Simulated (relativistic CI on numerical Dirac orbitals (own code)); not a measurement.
# Rg XXXV (Rg³⁴⁺): levels and lines, part 2 of 2

What are the lowest levels and the strongest lines of Rg³⁴⁺? One CI run answers it; further runs change one setting each.

Calculated with an in-house relativistic CI code, version 4; Dirac-Coulomb-Breit CI, KLI orbitals optimised for each configuration.

## 4. Without the Breit term

Settings of the run:

```ini
atom Rg  Z=111  charge=34  electrons=77
nucleus A=282  rms_radius_fm=6.0522
hamiltonian dirac-coulomb  breit=off  qed=on  c_scale=1
orbitals kli  potential=per-configuration
slater_scale 1
correlation none
mixing on
configurations
  [Xe] 4f14 5d9
  [Xe] 4f14 5d8 5f
  [Kr] 4d10 4f14 5s2 5p5 5d10
  [Xe] 4f14 5d8 6s
  [Xe] 4f14 5d8 5g
  [Kr] 4d10 4f14 5s2 5p5 5d9 5f
  [Kr] 4d10 4f14 5s 5p6 5d10
  [Xe] 4f14 5d7 5f 6s
  [Xe] 4f14 5d8 6p
  [Kr] 4d10 4f14 5s2 5p5 5d9 5g
  [Kr] 4d10 4f14 5s 5p6 5d9 5f
  [Xe] 4f14 5d7 6s 6p
  [Xe] 4f14 5d8 6d
  [Xe] 4f14 5d7 5f 5g
  [Kr] 4d10 4f14 5s2 5p5 5d9 6s
  [Kr] 4d10 4f14 5s 5p6 5d9 5g
  [Xe] 4f14 5d8 6f
  [Xe] 4f14 5d8 7s
  [Kr] 4d10 4f14 5s2 5p5 5d9 6p
  [Xe] 4f14 5d8 7p
  [Xe] 4f13 5d10
  [Kr] 4d10 4f14 5p6 5d10 5f
  [Kr] 4d10 4f14 5p6 5d10 6p
  [Xe] 4f14 5d7 6s2
  [Xe] 4f14 5d6 5f 6s2
  [Xe] 4f14 5d6 5g 6s2
  [Kr] 4d10 4f14 5s2 5p5 5d7 5f 6s2
  [Kr] 4d10 4f14 5p6 5d10 6s
  [Kr] 4d10 4f14 5p5 5d10 5f 6s
  [Kr] 4d10 4f14 5p6 5d10 5g
  [Kr] 4d10 4f14 5p5 5d10 5f 5g
  [Kr] 4d10 4f14 5p6 5d9 6s2
  [Kr] 4d10 4f14 5p6 5d8 5f 6s2
  [Kr] 4d10 4f14 5p5 5d10 6s2
  [Kr] 4d10 4f14 5p6 5d8 5g 6s2
  [Kr] 4d10 4f14 5p5 5d9 5f 6s2
end
```

From the record:

```text
{
  "status": "converged",
  "levels [i, E_cm, J2, conf, term, w_term, w_jj]": [
    [0, 0, 5, "4f14 5s2 5p6 5d9", "2D", 0.9966, 0.9966],
    [1, 289501.51, 3, "4f14 5s2 5p6 5d9", "2D", 0.9974, 0.9974],
    [2, 1562382.2, 3, "4f14 5s2 5p6 5d8 5f", "4P*", 0.2916, 0.8086],
    [3, 1562598.9, 5, "4f14 5s2 5p6 5d8 5f", "4D*", 0.2725, 0.9914],
    [4, 1575286.9, 7, "4f14 5s2 5p6 5d8 5f", "4F*", 0.4234, 0.924],
    [5, 1593067.8, 13, "4f14 5s2 5p6 5d8 5f", "2I*", 0.432, 0.9921],
    [6, 1596168.2, 9, "4f14 5s2 5p6 5d8 5f", "4G*", 0.3484, 0.9517],
    [7, 1596682.2, 5, "4f14 5s2 5p6 5d8 5f", "2F*", 0.3806, 0.922],
    [8, 1605405.3, 11, "4f14 5s2 5p6 5d8 5f", "4H*", 0.3819, 0.9582],
    [9, 1611720.3, 3, "4f14 5s2 5p5 5d10", "2P*", 0.4893, 0.4893],
    [10, 1617665.7, 7, "4f14 5s2 5p6 5d8 5f", "2G*", 0.3314, 0.9348],
    [11, 1619594.8, 3, "4f14 5s2 5p6 5d8 5f", "2D*", 0.5204, 0.8917],
    "... 388 more rows left out ..."
  ],
  "n_levels_all": 6698,
  "total_energy [Ha]": -45609.779486,
  "configurations [conf, odd, states, E_av_cm, breit_Ha, qed_Ha, corr_Ha]": [
    ["4f14 5s2 5p6 5d9", 0, 10, 128315, 76.67, 55.05, "-"],
    ["4f14 5s2 5p6 5d8 5f", 1, 630, 1.9149e+06, 76.64, 55.05, "-"],
    ["4f14 5s2 5p5 5d10", 1, 6, 2.32993e+06, 76.61, 55.04, "-"],
    ["4f14 5s2 5p6 5d8 6s", 0, 90, 2.14513e+06, 76.67, 55.09, "-"],
    ["4f14 5s2 5p6 5d8 5g", 0, 810, 3.63264e+06, 76.63, 55.05, "-"],
    ["4f14 5s2 5p5 5d9 5f", 0, 840, 4.10187e+06, 76.58, 55.04, "-"],
    ["4f14 5s 5p6 5d10", 0, 2, 4.44885e+06, 76.61, 54.98, "-"],
    ["4f14 5s2 5p6 5d7 5f 6s", 1, 3360, 3.94265e+06, 76.64, 55.08, "-"],
    ["4f14 5s2 5p6 5d8 6p", 1, 270, 3.04868e+06, 76.67, 55.06, "-"],
    ["4f14 5s2 5p5 5d9 5g", 1, 1080, 5.82236e+06, 76.57, 55.04, "-"],
    ["4f14 5s 5p6 5d9 5f", 1, 280, 6.22575e+06, 76.58, 54.98, "-"],
    ["4f14 5s2 5p6 5d7 6s 6p", 1, 1440, 5.07928e+06, 76.68, 55.09, "-"],
    ["4f14 5s2 5p6 5d8 6d", 0, 450, 3.9983e+06, 76.65, 55.06, "-"],
    ["4f14 5s2 5p6 5d7 5f 5g", 1, 30240, 5.42304e+06, 76.6, 55.05, "-"],
    "... 22 more rows left out ..."
  ],
  "ionisation_energy [eV]": 1179.56
}
```

Wall time 9.8 s (1 thread of Arm Neoverse V2, shared host).

Shifts of the excitation energies against the main run, counted from its lowest level (eV):

```
                             level  main run  shift
                         5d9 2D3/2     35.40  +0.49
     5d8 5f [5d5/2^4 5f5/2] J=3/2°    193.32  +0.39
     5d8 5f [5d5/2^4 5f5/2] J=5/2°    193.46  +0.28
     5d8 5f [5d5/2^4 5f5/2] J=7/2°    194.97  +0.34
    5d8 5f [5d5/2^4 5f5/2] J=13/2°    197.12  +0.39
     5d8 5f [5d5/2^4 5f5/2] J=9/2°    197.55  +0.35
5d8 5f [5d5/2^4 5f5/2] J=5/2° (ii)    197.64  +0.32
    5d8 5f [5d5/2^4 5f5/2] J=11/2°    198.67  +0.38
      5p5 5d10 2P°3/2 + 5d8 5f 2P°    199.20  +0.63
5d8 5f [5d5/2^4 5f5/2] J=7/2° (ii)    200.23  +0.34
5d8 5f [5d5/2^4 5f5/2] J=3/2° (ii)    200.49  +0.31
5d8 5f [5d5/2^4 5f5/2] J=9/2° (ii)    202.11  +0.34
```

## 5. The first 3 configurations alone

Settings of the run:

```ini
atom Rg  Z=111  charge=34  electrons=77
nucleus A=282  rms_radius_fm=6.0522
hamiltonian dirac-coulomb  breit=on  qed=on  c_scale=1
orbitals kli  potential=per-configuration
slater_scale 1
correlation none
mixing on
configurations
  [Xe] 4f14 5d9
  [Xe] 4f14 5d8 5f
  [Kr] 4d10 4f14 5s2 5p5 5d10
end
```

From the record:

```text
{
  "status": "converged",
  "levels [i, E_cm, J2, conf, term, w_term, w_jj]": [
    [0, 0, 5, "5p6 5d9", "2D", 1, 1],
    [1, 283084.33, 3, "5p6 5d9", "2D", 1, 1],
    [2, 1556431.9, 3, "5p6 5d8 5f", "4P*", 0.2772, 0.7673],
    [3, 1558219.7, 5, "5p6 5d8 5f", "4D*", 0.2723, 0.9942],
    [4, 1570704.9, 7, "5p6 5d8 5f", "4F*", 0.429, 0.9232],
    [5, 1588431.5, 13, "5p6 5d8 5f", "2I*", 0.4328, 0.9952],
    [6, 1592282.4, 9, "5p6 5d8 5f", "4G*", 0.3528, 0.9484],
    [7, 1592949.3, 5, "5p6 5d8 5f", "2F*", 0.3837, 0.9204],
    [8, 1601765.5, 11, "5p6 5d8 5f", "4H*", 0.3859, 0.9573],
    [9, 1603102.3, 3, "5p5 5d10", "2P*", 0.4772, 0.4772],
    [10, 1615157.2, 7, "5p6 5d8 5f", "2G*", 0.3278, 0.9272],
    [11, 1617497.2, 3, "5p6 5d8 5f", "2D*", 0.5035, 0.9372],
    [12, 1631281.5, 9, "5p6 5d8 5f", "2H*", 0.3773, 0.9625],
    [13, 1635750.8, 1, "5p6 5d8 5f", "2P*", 0.4688, 0.9589],
    [14, 1643909.8, 15, "5p6 5d8 5f", "4I*", 0.8357, 0.9979],
    [15, 1645840.8, 1, "5p6 5d8 5f", "2P*", 0.4918, 0.9575],
    "... 69 more rows left out ..."
  ],
  "n_levels_all": 85,
  "total_energy [Ha]": -45533.041979,
  "configurations [conf, odd, states, E_av_cm, breit_Ha, qed_Ha, corr_Ha]": [
    ["5p6 5d9", 0, 10, 113234, 76.67, 55.05, "-"],
    ["5p6 5d8 5f", 1, 630, 1.89341e+06, 76.64, 55.05, "-"],
    ["5p5 5d10", 1, 6, 2.30261e+06, 76.61, 55.04, "-"]
  ]
}
```

It took 0.24 s on 1 thread of Arm Neoverse V2, shared host.

Shifts of the excitation energies against the main run, counted from its lowest level (eV):

```
                             level  main run  shift
                         5d9 2D3/2     35.40  -0.30
     5d8 5f [5d5/2^4 5f5/2] J=3/2°    193.32  -0.35
     5d8 5f [5d5/2^4 5f5/2] J=5/2°    193.46  -0.27
     5d8 5f [5d5/2^4 5f5/2] J=7/2°    194.97  -0.23
    5d8 5f [5d5/2^4 5f5/2] J=13/2°    197.12  -0.18
     5d8 5f [5d5/2^4 5f5/2] J=9/2°    197.55  -0.13
5d8 5f [5d5/2^4 5f5/2] J=5/2° (ii)    197.64  -0.14
    5d8 5f [5d5/2^4 5f5/2] J=11/2°    198.67  -0.08
      5p5 5d10 2P°3/2 + 5d8 5f 2P°    199.20  -0.44
5d8 5f [5d5/2^4 5f5/2] J=7/2° (ii)    200.23  +0.03
5d8 5f [5d5/2^4 5f5/2] J=3/2° (ii)    200.49  +0.05
5d8 5f [5d5/2^4 5f5/2] J=9/2° (ii)    202.11  +0.15
```

## 6. What each setting moved

This closing draws on all 2 parts.

| run | time | mean size of shift, levels followed (cm⁻¹) | lowest level | ionisation energy (eV) |
| --- | --- | --- | --- | --- |
| main run | 11 s | 0 | 5d9 2D5/2 | 1178.9 |
| correlation estimate p86 | 11 s | 1334 | 5d9 2D5/2 | 1181.0 |
| without the Breit term | 9.8 s | 3062 | 5d9 2D5/2 | 1179.6 |
| the first 3 configurations alone | 0.24 s | 1573 | 5d9 2D5/2 | - |

## 7. What came out

```
                                                                         quantity                                     value
                                                                     lowest level                                 5d9 2D5/2
                                                                 first excitation                    5d9 2D3/2, 285526 cm⁻¹
                                                 lowest level of the other parity  5d8 5f [5d5/2^4 5f5/2] J=3/2°, 193.32 eV
                                                              levels in the model                                      6698
fastest E1 line (by rate) to the lowest level among the lowest 400 of 6698 levels          4.611 nm, from 5d8 5f 2F°7/2 (v)
                                                                ionisation energy                                 1178.9 eV
```

5d9 2D5/2 comes out lowest; its LS label holds 100 % and its jj label 100 %; over the low levels the means are 50 and 95 %, so jj coupling describes them better. Of the changes tried, the run «without the Breit term» moves the low levels most, by 3062 cm⁻¹ on average. The first configuration was taken from a lighter ion with as many electrons. Lifetimes count radiative decay inside the model alone.
